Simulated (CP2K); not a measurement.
# C9H19N (2,2,6,6-tetramethylpiperidine): MNDOD

Aim: the energy change on altering one bond length of C9H19N (2,2,6,6-tetramethylpiperidine) at MNDOD, from 2 runs. 

The calculation is run with CP2K 2026.2.

2 further runs of the same task are left out: 2 set aside as unsound or not needed.

**1. The molecule**

C9H19N has 29 atoms, charge 0, and is taken as a singlet. As SMILES, `CC1(C)CCCC(C)(C)N1`. Geometry: relaxed at GFN2-xTB. This is one conformer, not always the lowest.

Some bond lengths: C1–C2 1.534 Å, C2–C3 1.534 Å, C2–C4 1.542 Å, C4–C5 1.525 Å, C5–C6 1.525 Å, C6–C7 1.542 Å, C7–C8 1.534 Å, C7–C9 1.534 Å, C2–N10 1.462 Å, C7–N10 1.461 Å, C1–H11 1.088 Å, C1–H12 1.086 Å, C1–H13 1.084 Å, C3–H14 1.087 Å, C3–H15 1.089 Å, C3–H16 1.087 Å. Some angles: C1–C2–C3 107.6°, C1–C2–C4 110.9°, C1–C2–N10 110.3°, C3–C2–C4 108.9°, C3–C2–N10 106.5°, C4–C2–N10 112.5°, C2–C4–C5 112.0°, C4–C5–C6 109.9°, C5–C6–C7 112.0°, C6–C7–C8 110.9°.

**2. A single-point energy at MNDOD**

File job.inp:

```
&FORCE_EVAL
    METHOD QUICKSTEP
    &DFT
        &QS
            METHOD MNDOD
            EPS_DEFAULT 1.0E-10
            &SE
                &COULOMB
                    CUTOFF [angstrom] 50
                    RC_RANGE [angstrom] 0
                &END COULOMB
                &EXCHANGE
                    CUTOFF [angstrom] 50
                    RC_RANGE [angstrom] 0
                &END EXCHANGE
            &END SE
        &END QS
        &POISSON
            PERIODIC NONE
            POISSON_SOLVER ANALYTIC
        &END POISSON
        &SCF
            SCF_GUESS ATOMIC
            EPS_SCF 1.0E-06
            MAX_SCF 100
            ADDED_MOS 4
            &DIAGONALIZATION
                ALGORITHM STANDARD
            &END DIAGONALIZATION
            &MIXING
                METHOD DIRECT_P_MIXING
                ALPHA 0.4
            &END MIXING
        &END SCF
        &PRINT
            &MOMENTS
                PERIODIC F
                REFERENCE COM
                MAX_MOMENT 1
            &END MOMENTS
            &MO ON
                ENERGIES T
                OCCUPATION_NUMBERS T
                NDIGITS 6
                &EACH
                    QS_SCF 0
                &END EACH
                ADD_LAST NUMERIC
            &END MO
            &HIRSHFELD OFF
            &END HIRSHFELD
        &END PRINT
    &END DFT
    &SUBSYS
        &CELL
            ABC 15.9 15.4 14.2
            PERIODIC NONE
        &END CELL
        &COORD
            C     -1.527530    -0.771500    -1.374390
            C     -0.976750    -0.846680     0.055670
            C     -1.433640    -2.181220     0.658880
            C     -1.529390     0.305940     0.918760
            C     -0.854990     1.635520     0.596650
            C      0.655440     1.504660     0.763580
            C      1.236390     0.367330    -0.101320
            C      1.310970     0.785280    -1.575730
            C      2.665800     0.067680     0.368390
            N      0.484340    -0.878360     0.035160
            H     -2.572810    -1.071650    -1.383860
            H     -0.963440    -1.444320    -2.013760
            H     -1.462900     0.229790    -1.784540
            H     -1.053700    -3.005320     0.060350
            H     -1.064110    -2.294520     1.677060
            H     -2.519120    -2.235820     0.683610
            H     -1.351750     0.072600     1.972710
            H     -2.608040     0.383270     0.770800
            H     -1.096690     1.944330    -0.421120
            H     -1.232380     2.410390     1.268950
            H      1.147560     2.443670     0.504080
            H      0.871580     1.292540     1.814790
            H      1.513050    -0.088700    -2.188140
            H      0.388880     1.240770    -1.918070
            H      2.113900     1.505330    -1.715370
            H      3.089520    -0.734530    -0.230490
            H      3.292690     0.950070     0.267870
            H      2.675830    -0.239100     1.413310
            H      0.801290    -1.347450     0.876160
        &END COORD
        &TOPOLOGY
            &CENTER_COORDINATES
            &END CENTER_COORDINATES
        &END TOPOLOGY
    &END SUBSYS
&END FORCE_EVAL

&GLOBAL
    PROJECT job
    RUN_TYPE ENERGY
    PRINT_LEVEL MEDIUM
&END GLOBAL
```

Launch:

```sh
$ OMP_NUM_THREADS=1 cp2k.psmp -i job.inp > job.out 2>&1
```

The log of the run:

```text
CP2K| version string:                                       CP2K version 2026.2
[...]
 GLOBAL| Method name                                                        CP2K
[...]
 GLOBAL| Run type                                                         ENERGY
[...]
                             - Atoms:                                         29
[...]
                             - Spherical basis functions:                     59
[...]
 Number of electrons:                                                         60
[...]
     1 P_Mix/Diag. 0.40E+00    0.0     0.84563368       -39.9297230991 -3.99E+01
[...]
    16 DIIS/Diag.  0.14E-06    0.0     0.00000026       -59.8223439052 -7.96E-12
  *** SCF run converged in    16 steps ***
  Core-core repulsion energy [eV]:                           8374.24875866501134
  Core Hamiltonian energy [eV]:                             -2453.77004704616320
  Two-electron integral energy [eV]:                       -15096.65494964683421
  Electronic energy [eV]:                                  -10002.09752186958031
  Total energy [eV]:                                        -1627.84876320456965
  Atomic reference energy [eV]:                              1627.81323428923520
  Heat of formation [kcal/mol]:                                -0.81931631639507
[...]
 SE_DIPOLE| Moment [Debye]          0.27419039      -0.59758831      -0.75805425
 SE_DIPOLE| Derivative [a.u.]       0.00000000       0.00000000       0.00000000
 ENERGY| Total FORCE_EVAL ( QS ) energy [hartree]            -59.822343905245987
[...]
```

Run time: 0.3 s. Hardware: 1 thread of Arm Neoverse V1, shared host.

**3. The distorted shape, same level**

File job.inp:

```
&FORCE_EVAL
 METHOD QS
 &DFT
  &QS
   METHOD MNDOD
   EPS_DEFAULT 1.0E-10
   &SE
    &COULOMB
     CUTOFF [angstrom] 50
     RC_RANGE [angstrom] 0
    &END
    &EXCHANGE
     CUTOFF [angstrom] 50
     RC_RANGE [angstrom] 0
    &END
   &END
  &END
  &POISSON
   PERIODIC NONE
   POISSON_SOLVER ANALYTIC
  &END
  &SCF
   SCF_GUESS ATOMIC
   EPS_SCF 1.0E-06
   MAX_SCF 100
   ADDED_MOS 4
   &DIAGONALIZATION
    ALGORITHM STANDARD
   &END
   &MIXING
    METHOD DIRECT_P_MIXING
    ALPHA 0.4
   &END
  &END
  &PRINT
   &MOMENTS
    PERIODIC F
    REFERENCE COM
    MAX_MOMENT 1
   &END
   &MO ON
    ENERGIES T
    OCCUPATION_NUMBERS T
    NDIGITS 6
    &EACH
     QS_SCF 0
    &END
    ADD_LAST NUMERIC
   &END
   &HIRSHFELD OFF
   &END
  &END
 &END
 &SUBSYS
  &CELL
   ABC 15.9 15.9 14.2
   PERIODIC NONE
  &END
  &COORD
   C     -1.301108    -1.236397    -1.777748
   C     -0.750328    -1.311577    -0.347688
   C     -1.207218    -2.646117     0.255522
   C     -1.302968    -0.158957     0.515402
   C     -0.628568     1.170623     0.193292
   C      0.881862     1.039763     0.360222
   C      1.462812    -0.097567    -0.504678
   C      1.537392     0.320383    -1.979088
   C      2.892222    -0.397217    -0.034968
   N      0.710762    -1.343257    -0.368198
   H     -2.346388    -1.536547    -1.787218
   H     -0.737018    -1.909217    -2.417118
   H     -1.236478    -0.235107    -2.187898
   H     -0.827278    -3.470217    -0.343008
   H     -0.837688    -2.759417     1.273702
   H     -2.292698    -2.700717     0.280252
   H     -1.125328    -0.392297     1.569352
   H     -2.381618    -0.081627     0.367442
   H     -0.870268     1.479433    -0.824478
   H     -1.232380     2.410390     1.268950
   H      1.373982     1.978773     0.100722
   H      1.098002     0.827643     1.411432
   H      1.739472    -0.553597    -2.591498
   H      0.615302     0.775873    -2.321428
   H      2.340322     1.040433    -2.118728
   H      3.315942    -1.199427    -0.633848
   H      3.519112     0.485173    -0.135488
   H      2.902252    -0.703997     1.009952
   H      1.027712    -1.812347     0.472802
  &END
  &TOPOLOGY
   &CENTER_COORDINATES
   &END
  &END
 &END
&END
&GLOBAL
 PROJECT_NAME job
 RUN_TYPE ENERGY
 PRINT_LEVEL MEDIUM
&END
```

Launch:

```sh
$ OMP_NUM_THREADS=1 cp2k.psmp job.inp > job.out
```

The log of the run:

```text
CP2K| version string:                                       CP2K version 2026.2
[...]
 GLOBAL| Method name                                                        CP2K
[...]
 GLOBAL| Run type                                                         ENERGY
[...]
                             - Atoms:                                         29
[...]
                             - Spherical basis functions:                     59
[...]
 Number of electrons:                                                         60
[...]
     1 P_Mix/Diag. 0.40E+00    0.0     0.84567366       -40.0896237878 -4.01E+01
[...]
    16 DIIS/Diag.  0.23E-06    0.0     0.00000058       -59.7068215138 -3.56E-11
  *** SCF run converged in    16 steps ***
  Core-core repulsion energy [eV]:                           8333.70149679477254
  Core Hamiltonian energy [eV]:                             -2448.01790381763203
  Two-electron integral energy [eV]:                       -15020.77766408932985
  Electronic energy [eV]:                                   -9958.40673586229786
  Total energy [eV]:                                        -1624.70523906752510
  Atomic reference energy [eV]:                              1627.81323428923520
  Heat of formation [kcal/mol]:                                71.67207815012556
[...]
 SE_DIPOLE| Moment [Debye]          0.02627012      -0.10178980      -0.41865991
 SE_DIPOLE| Derivative [a.u.]       0.00000000       0.00000000       0.00000000
 ENERGY| Total FORCE_EVAL ( QS ) energy [hartree]            -59.706821513822774
[...]
```

It took 0.3 s on 1 thread of Arm Neoverse V1, shared host.

**4. Outcome**

Level: MNDOD.

```
                                                          quantity          value
                                         first shape: total energy   -59.82234 Eh
                                        first shape: dipole moment         1.00 D
                                          first shape: HOMO energy       -9.80 eV
                                          first shape: LUMO energy        2.85 eV
                                        first shape: HOMO–LUMO gap       12.65 eV
                                    first shape: heat of formation  -0.8 kcal/mol
                                     distorted shape: total energy   -59.70682 Eh
                                    distorted shape: dipole moment         0.43 D
                                      distorted shape: HOMO energy       -9.65 eV
                                      distorted shape: LUMO energy        0.56 eV
                                    distorted shape: HOMO–LUMO gap       10.21 eV
                                distorted shape: heat of formation  71.7 kcal/mol
energy change with the C5–H20 bond stretched from 1.093 to 1.749 Å       3.144 eV
```

In words: One bond (distorted shape) is far stretched, which a spin-restricted single reference describes badly. With the C5–H20 bond stretched from 1.093 to 1.749 Å the energy rises by 3.14 eV (72 kcal/mol). The first shape isn't relaxed at this level, so the change isn't measured from a minimum. A restricted reference can't describe the breaking bond well at this length.
